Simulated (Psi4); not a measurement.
# HF/3-21G run of InN2H5 (SMILES [NH2][InH][NH2])

What is the energy change on altering one bond length of InN2H5 at HF/3-21G? 

The results are computed with Psi4 1.11.

9 further runs of the same task are left out: 7 that didn't finish, 2 set aside as unsound or not needed. Runs told in other sessions of the task aren't counted.

**1. Starting point**

InN2H5: 8 atoms, total charge 0, spin state singlet. SMILES: `[NH2][InH][NH2]`. The coordinates come from a PBE0-D4/def2-TZVP relaxation.

Bond lengths: N1–In2 2.018 Å, In2–N3 2.018 Å, N1–H4 1.008 Å, N1–H5 1.008 Å, In2–H6 1.703 Å, N3–H7 1.008 Å, N3–H8 1.008 Å. Angles: N1–In2–N3 112.7°, N1–In2–H6 123.6°, N3–In2–H6 123.6°, In2–N1–H4 119.3°, In2–N1–H5 119.7°, In2–N3–H7 119.7°, In2–N3–H8 119.3°, H4–N1–H5 109.6°, H7–N3–H8 109.6°.

**2. Energy and forces at HF/3-21G**

run.py

```python
import psi4

psi4.set_memory(2200000000)
psi4.set_num_threads(1)
psi4.set_output_file('psi4.out', False)

mol = psi4.geometry("""
0 1
N     -0.969700     0.858000    -1.127000
In     0.248000     0.564800     0.455500
N      0.742700    -1.375200     0.709600
H     -1.482100     0.076800    -1.506600
H     -1.538200     1.689200    -1.171800
H      0.799000     1.819200     1.467500
H      1.570900    -1.614700     1.231800
H      0.629500    -2.018100    -0.059000
units angstrom
symmetry c1
no_reorient
no_com
""")

options = {'basis': '3-21G', 'puream': True, 'e_convergence': 1e-09, 'd_convergence': 1e-08, 'scf_type': 'pk'}
psi4.set_options(options)

e, wfn = psi4.gradient('hf', molecule=mol, return_wfn=True)
psi4.oeprop(wfn, 'QUADRUPOLE', 'DIPOLE', 'MAYER_INDICES')
print('gradient / Eh bohr^-1')
print(e.np.round(6))
print(f'energy = {wfn.energy():.10f} Eh')
for k, v in sorted(psi4.core.scalar_variables().items()):
    print(f'{k:45s} {v:18.10f}')
```

Run with:

```bash
$ python run.py
```

psi4.out:

```text
[...]
  Running in c1 symmetry.
[...]
  Nuclear repulsion =  264.293722816688842
[...]
  Multiplicity = 1
[...]
  Nalpha       = 34
  Nbeta        = 34
[...]
    Number of basis functions: 59
[...]
   @RHF iter   1: -5825.58530359385441   -3.74002e+00   1.14080e-02 ADIIS/DIIS
[...]
   @RHF iter  11: -5825.93096042074103   -9.09495e-13   7.41618e-09 DIIS
[...]
  @RHF Final Energy: -5825.93096042074103
   => Energetics <=
    Nuclear Repulsion Energy =            264.2937228166888417
    One-Electron Energy =               -8573.3222327944040444
    Two-Electron Energy =                2483.0975495569755367
    Total Energy =                      -5825.9309604207401208
[...]
  -Total Gradient:
     Atom            X                  Y                   Z
    ------   -----------------  -----------------  -----------------
       1        0.009212681978     0.001217764295    -0.011676525774
       2        0.005300613901     0.012087849070     0.009752650265
       3       -0.011134785228    -0.005734752496     0.008049630072
       4       -0.002448484443    -0.002705597170     0.004695249837
       5       -0.002631873002     0.000437792470     0.006171778297
       6       -0.005360685010    -0.012214143093    -0.009849224183
       7        0.004620797205     0.004196195307    -0.002460961467
       8        0.002441734418     0.002714891798    -0.004682596800
[...]
 Multipole Moments:
 ------------------------------------------------------------------------------------
     Multipole            Electronic (a.u.)      Nuclear  (a.u.)        Total (a.u.)
 ------------------------------------------------------------------------------------
 L = 1.  Multiply by 2.5417464519 to convert [e a0] to [Debye]
 Dipole X            :        -19.9580632           19.9216818           -0.0363814
 Dipole Y            :        -45.4489756           45.3670330           -0.0819426
 Dipole Z            :        -36.6500338           36.5843419           -0.0656919
 Magnitude           :                                                    0.1111468
 L = 2.  Multiply by 1.3450342976 to convert [e a0^2] to [Debye ang]
 Quadrupole XX       :       -101.5342259           76.8572549          -24.6769710
 Quadrupole XY       :         37.9718539          -39.9089135           -1.9370595
[...]
```

On the terminal:

```text
gradient / Eh bohr^-1
[[ 0.009213  0.001218 -0.011677]
 [ 0.005301  0.012088  0.009753]
 [-0.011135 -0.005735  0.00805 ]
 [-0.002448 -0.002706  0.004695]
 [-0.002632  0.000438  0.006172]
 [-0.005361 -0.012214 -0.009849]
 [ 0.004621  0.004196 -0.002461]
 [ 0.002442  0.002715 -0.004683]]
energy = -5825.9309604207 Eh
CURRENT ENERGY                                  -5825.9309604207
CURRENT REFERENCE ENERGY                        -5825.9309604207
DD SOLVATION ENERGY                                 0.0000000000
HF KINETIC ENERGY                                5838.0122552996
HF POTENTIAL ENERGY                            -11663.9432157203
HF TOTAL ENERGY                                 -5825.9309604207
HF VIRIAL RATIO                                     1.9979305808
NUCLEAR REPULSION ENERGY                          264.2937228167
ONE-ELECTRON ENERGY                             -8573.3222327944
PCM POLARIZATION ENERGY                             0.0000000000
PE ENERGY                                           0.0000000000
SCF ITERATION ENERGY                            -5825.9309604207
SCF ITERATIONS                                     11.0000000000
SCF TOTAL ENERGY                                -5825.9309604207
TWO-ELECTRON ENERGY                              2483.0975495570
```

It took 1.8 s on 1 thread of AMD EPYC 9R45 (Zen 5), shared host; peak memory 0.2 GiB.

**3. The distorted shape at the same level**

job.py

```python
import psi4

psi4.set_memory(2200000000)
psi4.set_num_threads(1)
psi4.core.set_output_file('output.dat', False)

molecule = psi4.geometry("""
N     -3.67332712     2.06463162    -4.52206926
In     0.46865208     1.06731732     0.86077025
N      1.40349959    -2.59875137     1.34094966
H     -4.64162279     0.58837757    -5.23940930
H     -4.74763642     3.63537197    -4.60672899
H      1.50989117     3.43778977     2.77317309
H      2.96857077    -3.05134077     2.32776464
H      1.18958260    -3.81365629    -0.11149384
units bohr
symmetry c1
""")

psi4.set_options({
    'basis': '3-21G',
    'puream': True,
    'e_convergence': 1e-09,
    'd_convergence': 1e-08,
    'scf_type': 'pk',
})

result, w = psi4.gradient("scf", return_wfn=True)
psi4.oeprop(w, "LOWDIN_CHARGES", "QUADRUPOLE", "DIPOLE")
print('gradient / Eh bohr^-1')
print(result.np.round(6))
print(f'energy = {w.energy():.10f} Eh')
```

Run with:

```bash
$ python job.py
```

output.dat:

```text
[...]
  Running in c1 symmetry.
[...]
  Nuclear repulsion =  213.232578979162781
[...]
  Multiplicity = 1
[...]
  Nalpha       = 34
  Nbeta        = 34
[...]
    Number of basis functions: 59
[...]
   @RHF iter   1: -5825.38844122375758   -4.16544e+00   1.09309e-02 ADIIS/DIIS
[...]
   @RHF iter  14: -5825.74020917344023   -1.81899e-12   7.77368e-09 DIIS
[...]
  @RHF Final Energy: -5825.74020917344023
   => Energetics <=
    Nuclear Repulsion Energy =            213.2325789791627813
    One-Electron Energy =               -8467.8402275907628791
    Two-Electron Energy =                2428.8674394381600905
    Total Energy =                      -5825.7402091734402347
[...]
  -Total Gradient:
     Atom            X                  Y                   Z
    ------   -----------------  -----------------  -----------------
       1       -0.045505510393     0.000678177628    -0.006693865260
       2        0.031623559594     0.015750590405     0.029721230397
       3       -0.006717969035    -0.011841282355     0.016704066783
       4        0.007051150270     0.009001451649    -0.011014671008
       5        0.007511085242    -0.003773492087    -0.013851293067
       6       -0.002401885189    -0.013495541389    -0.005698913251
       7        0.003318839743     0.001345802009    -0.003597576884
       8        0.005120729427     0.002334294232    -0.005568977631
[...]
 Multipole Moments:
 ------------------------------------------------------------------------------------
     Multipole            Electronic (a.u.)      Nuclear  (a.u.)        Total (a.u.)
 ------------------------------------------------------------------------------------
 L = 1.  Multiply by 2.5417464519 to convert [e a0] to [Debye]
 Dipole X            :          6.0064567           -5.0639685            0.9424882
 Dipole Y            :          3.5258310           -3.9420607           -0.4162297
 Dipole Z            :          8.7262726           -7.6820792            1.0441934
 Magnitude           :                                                    1.4669257
 L = 2.  Multiply by 1.3450342976 to convert [e a0^2] to [Debye ang]
 Quadrupole XX       :       -202.1049095          175.8077994          -26.2971101
 Quadrupole XY       :         83.3211169          -84.6454345           -1.3243176
[...]
```

On the terminal:

```text
gradient / Eh bohr^-1
[[-0.045506  0.000678 -0.006694]
 [ 0.031624  0.015751  0.029721]
 [-0.006718 -0.011841  0.016704]
 [ 0.007051  0.009001 -0.011015]
 [ 0.007511 -0.003773 -0.013851]
 [-0.002402 -0.013496 -0.005699]
 [ 0.003319  0.001346 -0.003598]
 [ 0.005121  0.002334 -0.005569]]
energy = -5825.7402091734 Eh
```

Wall time 1.7 s (1 thread of AMD EPYC 9R45 (Zen 5), shared host); peak memory 0.2 GiB.

**4. What came out**

At HF/3-21G:

| quantity | value |
| --- | --- |
| first shape: total energy | -5825.93096 Eh |
| first shape: dipole moment | 0.28 D |
| first shape: HOMO energy | -9.44 eV |
| first shape: LUMO energy | 2.42 eV |
| first shape: HOMO–LUMO gap | 11.86 eV |
| first shape: largest force on an atom | 0.853 eV/Å |
| distorted shape: total energy | -5825.74021 Eh |
| distorted shape: dipole moment | 3.73 D |
| distorted shape: HOMO energy | -6.48 eV |
| distorted shape: LUMO energy | 0.24 eV |
| distorted shape: HOMO–LUMO gap | 6.72 eV |
| distorted shape: largest force on an atom | 2.374 eV/Å |
| energy change with the N1–In2 bond stretched from 2.018 to 3.633 Å | 5.191 eV |

In words: With the N1–In2 bond stretched from 2.018 to 3.633 Å the energy rises by 5.19 eV (120 kcal/mol). The first shape isn't relaxed at this level, so the change isn't measured from a minimum. A restricted reference can't describe the breaking bond well at this length. The largest force (first shape) is 0.85 eV/Å: the shape isn't a stationary point for this species at this level. With no_com the log's rotational constants are taken about the origin, not the centre of mass, so they aren't the molecule's. Relativity is left out (first shape) although the molecule holds a heavy atom. Relativity is left out (distorted shape) although the molecule holds a heavy atom.
